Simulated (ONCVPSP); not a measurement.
# Zirconium: generating and testing an ONCV potential

Do these settings give a usable potential? It is generated, then checked for transferability, scattering, ghosts and hardness.

Method: ONCVPSP 4.0.1.1 (patched build), PBE, scalar-relativistic.

## Step 1: Settings

Typed settings, in words:

```json
{
 "element": "zirconium (Zr, Z = 40)",
 "type": "optimised norm-conserving Vanderbilt (ONCV)",
 "frozen core": "[Ar] 3d10",
 "valence charge": "12",
 "reference configuration": "4s2 4p6 4d2 5s2",
 "partial waves": "4s+5s: rc 1.85 bohr, ncon 4, nbas 8, qcut 7 1/bohr, 2 projectors; 4p: rc 1.30 bohr, ncon 4, nbas 8, qcut 5.7 1/bohr, 1 projector; 4d: rc 2.85 bohr, ncon 4, nbas 8, qcut 6 1/bohr, 2 projectors, debl 2.6 Ha; f scattering state at 0.28 Ha: rc 2.55 bohr, ncon 3, nbas 6, qcut 3.9 1/bohr, 2 projectors, debl 3.6 Ha",
 "local potential": "polynomial inside 0.90 bohr (lpopt 5, dvloc0 0 Ha)",
 "core correction": "Teter function, fcfact 3, rcfact 1.15"
}
```

An earlier all-electron run gives the scale for the radii.

All-electron outer shells of the reference configuration (PBE, scalar-relativistic, ld1.x):

| shell | level (eV) | outermost node (bohr) | outermost maximum (bohr) |
| --- | --- | --- | --- |
| 3d | -174.71 | – | 0.35 |
| 4s | -54.50 | 0.55 | 1.08 |
| 4p | -32.46 | 0.56 | 1.17 |
| 5s | -4.44 | 1.47 | 3.15 |
| 4d | -3.60 | 0.58 | 1.59 |
| 5p | -1.47 | 1.70 | 4.15 |

## Step 2: Generating the potential

The input, Zr.dat:

```
# ATOM AND REFERENCE CONFIGURATION
# atsym  z   nc   nv     iexc    psfile
  Zr 40.00    6    4        4      upf
#
#   n    l    f
    1    0    2.00
    2    0    2.00
    2    1    6.00
    3    0    2.00
    3    1    6.00
    3    2   10.00
    4    0    2.00
    4    1    6.00
    4    2    2.00
    5    0    2.00
#
# PSEUDOPOTENTIAL AND OPTIMIZATION
# lmax
    3
#
#   l,   rc,      ep,       ncon, nbas, qcut
    0    1.85    0.00    4    8    7.00
    1    1.30    0.00    4    8    5.70
    2    2.85    0.00    4    8    6.00
    3    2.55    0.28    3    6    3.90
#
# LOCAL POTENTIAL
# lloc, lpopt,  rc(5),   dvloc0
    4    5    0.90    0.00
#
# VANDERBILT-KLEINMAN-BYLANDER PROJECTORs
# l, nproj, debl
    0    2    3.80
    1    1    0.90
    2    2    2.60
    3    2    3.60
#
# MODEL CORE CHARGE
# icmod, fcfact, rcfact
    3    3.00    1.15
#
# LOG DERIVATIVE ANALYSIS
# epsh1, epsh2, depsh
   -4.00    5.00    0.02
#
# OUTPUT GRID
# rlmax, drl
    6.00    0.01
#
# TEST CONFIGURATIONS
# ncnf
    4
# nvcnf
#   n    l    f
    4
    4    0    2.00
    4    1    6.00
    4    2    2.00
    5    0    1.00
#
    4
    4    0    2.00
    4    1    6.00
    4    2    2.00
    5    0    0.00
#
    4
    4    0    2.00
    4    1    6.00
    4    2    1.00
    5    0    0.00
#
    4
    4    0    2.00
    4    1    6.00
    4    2    2.50
    5    0    1.50
#
```

Command:

```sh
oncvpsp.x < Zr.dat > Zr.out
```

What the program wrote to Zr.out (without the consistency checks and plot data):

```text
ONCVPSP  (Optimized Norm-Conservinng Vanderbilt PSeudopotential)
scalar-relativistic version 4.0.1.1, modified

#   n    l    f        energy (Ha)
    1    0    2.00    -6.5506183E+02
    2    0    2.00    -9.0765108E+01
    2    1    6.00    -8.0938731E+01
    3    0    2.00    -1.4875042E+01
    3    1    6.00    -1.1673703E+01
    3    2   10.00    -6.4203814E+00
    4    0    2.00    -2.0030206E+00
    4    1    6.00    -1.1929449E+00
    4    2    2.00    -1.3226204E-01
    5    0    2.00    -1.6314901E-01

Reference configufation results
  iterations    22
  all-electron total energy (Ha)   -3.59853098D+03

Begin loop to  construct optimized pseudo wave functions
and semi-local pseudopoentials for all angular momenta

Calculating optimized projector #   1

 for l=   0

    Fraction of norm inside rc  0.924865
    Optimizing pswf for qcut=   7.00 a_B^-1,  ecut=  24.53 Ha
    Residual kinetic energy error=  7.36D-07 Ha

    Energy error per electron        Cutoff
         Ha          eV             Ha
         0.01000     0.27211       12.41
         0.00100     0.02721       16.37
         0.00010     0.00272       19.50
         0.00001     0.00027       21.96

Calculating optimized projector #   2

 for l=   0

    Fraction of norm inside rc  0.049782
    Optimizing pswf for qcut=   7.00 a_B^-1,  ecut=  24.53 Ha
    Residual kinetic energy error=  7.06D-07 Ha

    Energy error per electron        Cutoff
         Ha          eV             Ha
         0.01000     0.27211        8.80
         0.00100     0.02721       14.51
         0.00010     0.00272       18.56
         0.00001     0.00027       21.53

Calculating optimized projector #   1

 for l=   1

    Fraction of norm inside rc  0.494058
    Optimizing pswf for qcut=   5.71 a_B^-1,  ecut=  16.28 Ha
    Residual kinetic energy error=  5.69D-03 Ha

    Energy error per electron        Cutoff
         Ha          eV             Ha
         0.01000     0.27211       13.21
         0.00100     0.02721       61.68
         0.00010     0.00272      115.51
         0.00001     0.00027      134.37

   Wellstate for l =  2  n =  7
     eigenvalue =   2.4677
     asymptotic potential =   2.9677
     half-point radius =  4.9557

Calculating optimized projector #   1

 for l=   2

    Fraction of norm inside rc  0.751508
    Optimizing pswf for qcut=   6.00 a_B^-1,  ecut=  18.01 Ha
    Residual kinetic energy error=  2.10D-08 Ha

    Energy error per electron        Cutoff
         Ha          eV             Ha
         0.01000     0.27211        8.34
         0.00100     0.02721       10.91
         0.00010     0.00272       12.97
         0.00001     0.00027       14.69

Calculating optimized projector #   2

 for l=   2

    Fraction of norm inside rc  0.215843
    Optimizing pswf for qcut=   6.00 a_B^-1,  ecut=  18.01 Ha
    Residual kinetic energy error=  2.21D-06 Ha

    Energy error per electron        Cutoff
         Ha          eV             Ha
         0.01000     0.27211       10.94
         0.00100     0.02721       13.30
         0.00010     0.00272       15.30
         0.00001     0.00027       16.91

   Wellstate for l =  3  n =  4
     eigenvalue =   0.2800
     asymptotic potential =   0.7800
     half-point radius =  8.1823

   Wellstate for l =  3  n =  7
     eigenvalue =   3.8800
     asymptotic potential =   4.3800
     half-point radius =  4.3418

Calculating optimized projector #   1

 for l=   3

    Fraction of norm inside rc  0.038067
    Optimizing pswf for qcut=   3.90 a_B^-1,  ecut=   7.62 Ha
    Residual kinetic energy error=  1.21D-04 Ha

    Energy error per electron        Cutoff
         Ha          eV             Ha
         0.01000     0.27211        2.26
         0.00100     0.02721        5.30
         0.00010     0.00272        7.88
         0.00001     0.00027       22.57

Calculating optimized projector #   2

 for l=   3

    Fraction of norm inside rc  0.242011
    Optimizing pswf for qcut=   3.90 a_B^-1,  ecut=   7.62 Ha
    Residual kinetic energy error=  6.19D-01 Ha

    Energy error per electron        Cutoff
         Ha          eV             Ha
         0.01000     0.27211       30.18
         0.00100     0.02721       45.53
         0.00010     0.00272       89.72

Construct Vanderbilt / Kleinmman-Bylander projectors

B matrix Hermiticity error, ll=   0
   1   2    1.3680E-04

  Orthonormal projector coefficients  1.5200E+01  1.3435E+00

B matrix Hermiticity error, ll=   2
   1   2    9.4691E-05

  Orthonormal projector coefficients  5.5149E+00 -7.6797E-01

B matrix Hermiticity error, ll=   3
   1   2   -1.1720E-05

  Orthonormal projector coefficients  2.5947E+02 -2.7678E+00

Model core correction analysis
  based on d2Exc/dn_idn_j

d2excae - all-electron derivatives

   -3.426528D-02   -3.029728D-02   -1.389664D-02   -2.031792D-03
   -3.029746D-02   -2.888208D-02   -1.630839D-02   -2.689675D-03
   -1.389669D-02   -1.630843D-02   -1.900749D-02   -1.276904D-02
   -2.031528D-03   -2.689091D-03   -1.276576D-02   -2.559398D-02

d2excps - pseudofunction derivatives with no core correction

   -4.067525D-02   -3.333518D-02   -1.388165D-02   -2.756293D-03
   -3.333622D-02   -3.107051D-02   -1.664431D-02   -3.047975D-03
   -1.388172D-02   -1.664428D-02   -1.976615D-02   -1.279489D-02
   -2.756262D-03   -3.047440D-03   -1.279165D-02   -2.564194D-02

rms 2nd derivative error    2.037954E-03

rmatch, rhocmatch    0.8394    7.4266

Teter function model core charge with specified parameters

d2excps - pseudofunction derivatives with core correction

   -3.543481D-02   -3.114061D-02   -1.361883D-02   -2.265944D-03
   -3.114093D-02   -2.993714D-02   -1.651995D-02   -2.831101D-03
   -1.361885D-02   -1.651996D-02   -1.977517D-02   -1.276235D-02
   -2.265748D-03   -2.830548D-03   -1.275910D-02   -2.559762D-02

rms 2nd derivative error    5.526418E-04

Pseudoatom total energy  -46.929050

Diagnostic tests using Vanderbilt-Kleinman-Bylander pseudopotentials
  1 or more projectors used as specified by nproj input data

   l    rcore       rmatch      e in        delta e   norm test  slope test

   0   1.8599001   1.9163707  -2.0030206  -0.0000020   1.0000854   1.0000812
   0   1.8599001   1.9163707  -0.1631490   0.0000028   1.0000304   1.0000212

   1   1.3067989   1.3464762  -1.1929449  -0.0000138   0.9999996   1.0000383

   2   2.8611738   2.9480452  -0.1322620  -0.0000003   1.0000183   1.0000209
   2   2.8611738   2.9480452   2.4677380   0.0000007   1.0000532   1.0000532

   3   2.5537748   2.6313130   0.2800000  -0.0001196   1.0000206   1.0000206
   3   2.5537748   2.6313130   3.8800000  -0.0006388   0.9997849   0.9997849

 Testing for bound ghosts
   n   l    E NL Schr. Eq   E Basis Diag.   E Cutoff

   1   0       -2.003023       -2.003020     76.33
       0                       -0.854380     76.33  WARNING - GHOST(-)
   2   0       -0.163146       -0.107548     76.33

   2   1       -1.192959       -1.190610    129.65

   3   2       -0.132262       -0.131826     42.10

 Testing for highly-localized positive-energy ghosts
       l    <radius>/rc     E Basis Diag.   E Cutoff

       3        0.484989      256.767038     32.54  WARNING - GHOST(+)

Test configuration 0

   n   l     f        eae           eps        diff
   1   0  2.0000 -655.06182565
   2   0  2.0000  -90.76510844
   2   1  6.0000  -80.93873135
   3   0  2.0000  -14.87504184
   3   1  6.0000  -11.67370344
   3   2 10.0000   -6.42038136
   4   0  2.0000   -2.00302059   -2.00302257   -1.98D-06
   4   1  6.0000   -1.19294487   -1.19295871   -1.38D-05
   4   2  2.0000   -0.13226204   -0.13226231   -2.72D-07
   5   0  2.0000   -0.16314901   -0.16314622    2.79D-06

    Total energies and differences
      AE_ref= -3.59853098D+03  AE_tst= -3.59853098D+03  dif=  0.00D+00
      PS_ref= -4.69290496D+01  PS_tst= -4.69290496D+01  dif= -7.11D-15
      PSP excitation error=  7.11D-15

Test configuration 1

   n   l     f        eae           eps        diff
   1   0  2.0000 -655.30965741
   2   0  2.0000  -91.01055422
   2   1  6.0000  -81.18433961
   3   0  2.0000  -15.12067150
   3   1  6.0000  -11.91930684
   3   2 10.0000   -6.66581313
   4   0  2.0000   -2.24831199   -2.24912396   -8.12D-04
   4   1  6.0000   -1.43842228   -1.43885688   -4.35D-04
   4   2  2.0000   -0.36685036   -0.36698606   -1.36D-04
   5   0  1.0000   -0.36546398   -0.36549992   -3.59D-05

    Total energies and differences
      AE_ref= -3.59853098D+03  AE_tst= -3.59826868D+03  dif=  2.62D-01
      PS_ref= -4.69290496D+01  PS_tst= -4.66667069D+01  dif=  2.62D-01
      PSP excitation error= -4.69D-05

Test configuration 2

   n   l     f        eae           eps        diff
   1   0  2.0000 -655.60251622
   2   0  2.0000  -91.30033187
   2   1  6.0000  -81.47432123
   3   0  2.0000  -15.41027674
   3   1  6.0000  -12.20886567
   3   2 10.0000   -6.95516886
   4   0  2.0000   -2.53524430   -2.53718692   -1.94D-03
   4   1  6.0000   -1.72426830   -1.72532089   -1.05D-03
   4   2  2.0000   -0.63575278   -0.63609547   -3.43D-04

    Total energies and differences
      AE_ref= -3.59853098D+03  AE_tst= -3.59779313D+03  dif=  7.38D-01
      PS_ref= -4.69290496D+01  PS_tst= -4.61909778D+01  dif=  7.38D-01
      PSP excitation error= -2.27D-04

Test configuration 3

   n   l     f        eae           eps        diff
   1   0  2.0000 -656.08533336
   2   0  2.0000  -91.79080617
   2   1  6.0000  -81.96427541
   3   0  2.0000  -15.89506819
   3   1  6.0000  -12.69360910
   3   2 10.0000   -7.44067902
   4   0  2.0000   -2.99690707   -2.99480602    2.10D-03
   4   1  6.0000   -2.17450472   -2.17254739    1.96D-03
   4   2  1.0000   -1.03641332   -1.03392154    2.49D-03

    Total energies and differences
      AE_ref= -3.59853098D+03  AE_tst= -3.59696163D+03  dif=  1.57D+00
      PS_ref= -4.69290496D+01  PS_tst= -4.53602599D+01  dif=  1.57D+00
      PSP excitation error=  5.60D-04

Test configuration 4

   n   l     f        eae           eps        diff
   1   0  2.0000 -655.02039586
   2   0  2.0000  -90.72010095
   2   1  6.0000  -80.89398728
   3   0  2.0000  -14.83086426
   3   1  6.0000  -11.62950685
   3   2 10.0000   -6.37590377
   4   0  2.0000   -1.96179794   -1.96284894   -1.05D-03
   4   1  6.0000   -1.15438829   -1.15491971   -5.31D-04
   4   2  2.5000   -0.10694613   -0.10711557   -1.69D-04
   5   0  1.5000   -0.15134645   -0.15126498    8.15D-05

    Total energies and differences
      AE_ref= -3.59853098D+03  AE_tst= -3.59851209D+03  dif=  1.89D-02
      PS_ref= -4.69290496D+01  PS_tst= -4.69101958D+01  dif=  1.89D-02
      PSP excitation error=  3.29D-05
```

It took 7 s on 1 thread of AMD EPYC 7R43, shared host.

Partial waves on a coarse radial grid (AE all-electron, PS pseudo):

```csv
r (bohr),4p AE,4p PS,4d AE,4d PS
0.143,0.1369,0.0312,-0.1729,0.0028
0.285,-0.4469,0.1135,-0.3015,0.0210
0.428,-0.3848,0.2432,-0.2072,0.0659
0.570,0.0176,0.4109,-0.0160,0.1405
0.713,0.4325,0.5851,0.1851,0.2409
0.855,0.7310,0.7473,0.3560,0.3545
0.998,0.9016,0.8886,0.4887,0.4683
1.140,0.9642,0.9613,0.5813,0.5670
1.283,0.9511,0.9511,0.6404,0.6420
1.425,0.8913,0.8913,0.6719,0.6881
1.568,0.8060,0.8060,0.6830,0.7072
1.710,0.7116,0.7116,0.6792,0.7040
1.853,0.6164,0.6164,0.6651,0.6854
1.995,0.5274,0.5274,0.6444,0.6581
2.138,0.4461,0.4461,0.6192,0.6268
2.280,0.3749,0.3749,0.5918,0.5952
2.423,0.3128,0.3128,0.5630,0.5642
2.565,0.2601,0.2601,0.5342,0.5345
2.708,0.2152,0.2152,0.5055,0.5056
2.850,0.1777,0.1777,0.4777,0.4777
2.992,0.1464,0.1464,0.4507,0.4507
3.135,0.1201,0.1201,0.4244,0.4244
3.278,0.0984,0.0984,0.3992,0.3992
3.420,0.0806,0.0806,0.3752,0.3752
3.563,0.0658,0.0658,0.3520,0.3520
3.705,0.0537,0.0537,0.3301,0.3301
```

Densities times 4π (e/bohr³); a dash where the program caps the true core:

```csv
r (bohr),pseudo valence,true core,model core
0.143,1.572,–,20.78
0.428,3.876,–,11.82
0.713,6.689,22.94,3.567
0.998,7.223,1.798,0.4626
1.283,4.89,0.1467,0.01142
1.568,2.43,0.01289,0.0004309
1.853,1.121,0.001203,2.655e-05
2.138,0.5483,0.0001181,2.069e-05
2.423,0.3062,1.202e-05,2.122e-08
2.708,0.1954,1.24e-06,1.44e-06
2.992,0.1361,1e-07,0
3.278,0.09838,0,0
3.563,0.0721,0,0
```

## Step 3: The configuration tests of the same run

Energies count from the reference configuration 4s2 4p6 4d2 5s2; the error is all-electron less pseudo.

| valence configuration | charge | ΔE all-electron (eV) | error AE − PS (meV) |
| --- | --- | --- | --- |
| 4s2 4p6 4d2 5s1 | +1 | 7.137 | -1.3 |
| 4s2 4p6 4d2 5s0 | +2 | 20.078 | -6.2 |
| 4s2 4p6 4d1 5s0 | +3 | 42.704 | +15 |
| 4s2 4p6 4d2.5 5s1.5 | 0 | 0.514 | +0.9 |

## Step 4: Scattering by logarithmic derivatives

Taken from the files of the generation run. The phase is arctan(r·R′/R) of the radial function R, unwrapped, with energies in Ha. A pole is an energy at which the radial function vanishes at the test radius. The pseudo phase is shifted by a multiple of π to meet the all-electron one at the reference energy. Levels narrower than the energy grid can be missing from the poles. The last column is the largest difference on the grid between −0.5 and +0.5 Ha.

```tsv
channel	radius (bohr)	reference (Ha)	poles AE	poles PS	window around the reference with phases within 0.05 rad (Ha)	largest difference near zero (rad)
s	1.88	-0.16	-1.56	-1.56, -0.84	above -0.8	0.000
p	1.32	-1.19	2.49	1.53	below 1.3	0.017
d	2.90	-0.13	0.10, 2.53	0.10, 2.53	below 3.8	0.002
f	2.58	0.28	1.60, 4.50	1.71, 4.58	below 1.8	0.001
```

Phases (rad) along the scan:

```csv
E (Ha),p AE,p PS,f AE,f PS
-3.98,0.901,0.879,1.421,1.421
-3.50,0.741,0.714,1.411,1.411
-3.02,0.486,0.456,1.398,1.398
-2.54,0.096,0.068,1.382,1.383
-2.06,-0.379,-0.393,1.362,1.362
-1.58,-0.773,-0.775,1.333,1.334
-1.10,-1.030,-1.031,1.290,1.292
-0.62,-1.194,-1.196,1.218,1.219
-0.14,-1.302,-1.311,1.061,1.062
0.34,-1.380,-1.397,0.503,0.503
0.82,-1.438,-1.468,-0.980,-0.962
1.30,-1.484,-1.536,-1.444,-1.419
1.78,-1.523,-1.617,-1.638,-1.594
2.26,-1.556,-1.769,-1.902,-1.774
2.74,-1.586,-2.616,-3.565,-2.728
3.22,-1.615,-4.312,-4.446,-4.410
3.70,-1.642,-4.529,-4.600,-4.599
4.18,-1.671,-4.608,-4.675,-4.673
4.66,-1.701,-4.655,-4.731,-4.719
```

## Step 5: Plane-wave cutoff and ghosts

From the same output: the cutoffs (Ha) at which the residual kinetic energy of the hardest occupied pseudo-wave falls to 1 and 0.1 mHa per electron are 62 Ha and 116 Ha.

The program's own ghost test: GHOST(-) flagged for s at -23.2 eV; GHOST(+) flagged for f at 6987.0 eV.

Cutoff (Ha) at which the first wave of each channel reaches a given error (Ha per electron):

```csv
error,s,p,d,f
1.0e-02,12.4,13.2,8.3,2.3
3.2e-03,14.5,20.4,9.7,3.9
1.0e-03,16.4,61.7,10.9,5.3
3.2e-04,18.2,104.1,12.0,6.6
1.0e-04,19.5,115.5,13.0,7.9
3.2e-05,20.8,123.6,13.8,14.4
1.0e-05,22.0,134.4,14.7,22.6
```

## Step 6: Results

```
                                                quantity                                                         value
  cutoffs for 1 and 0.1 mHa per electron, occupied waves                                              62 Ha and 116 Ha
                                            bound ghosts                                                s at -23.25 eV
                                          GHOST(+) flags  none at low energy (1 near or above the test basis's cutoff)
                            largest test error (AE − PS)                                  +15 meV, for 4s2 4p6 4d1 5s0
largest phase difference near zero energy, channels read                                                     0.017 rad
 rms error of d²Exc/dn², without and with the model core                                             2.04 and 0.55 mHa
```

In words: A bound ghost (s) makes it unfit for use: electrons can fall into a state that the atom doesn't have. By total energies transferability is good: the largest error is 15 meV on 42.7 eV, for 4s2 4p6 4d1 5s0. Atomic tests can pass in spite of a ghost, since they solve only for the levels asked. It counts as hard, with 62 Ha needed at the looser tolerance. At the looser tolerance the 4p wave is the slowest; 4s needs 16 Ha. Near zero energy the phases of the channels with partial waves agree within 0.017 rad. The pseudo curves have a pole with no partner nearby in the atom's: s at -0.84 Ha. All of this concerns the isolated atom, not yet a solid.
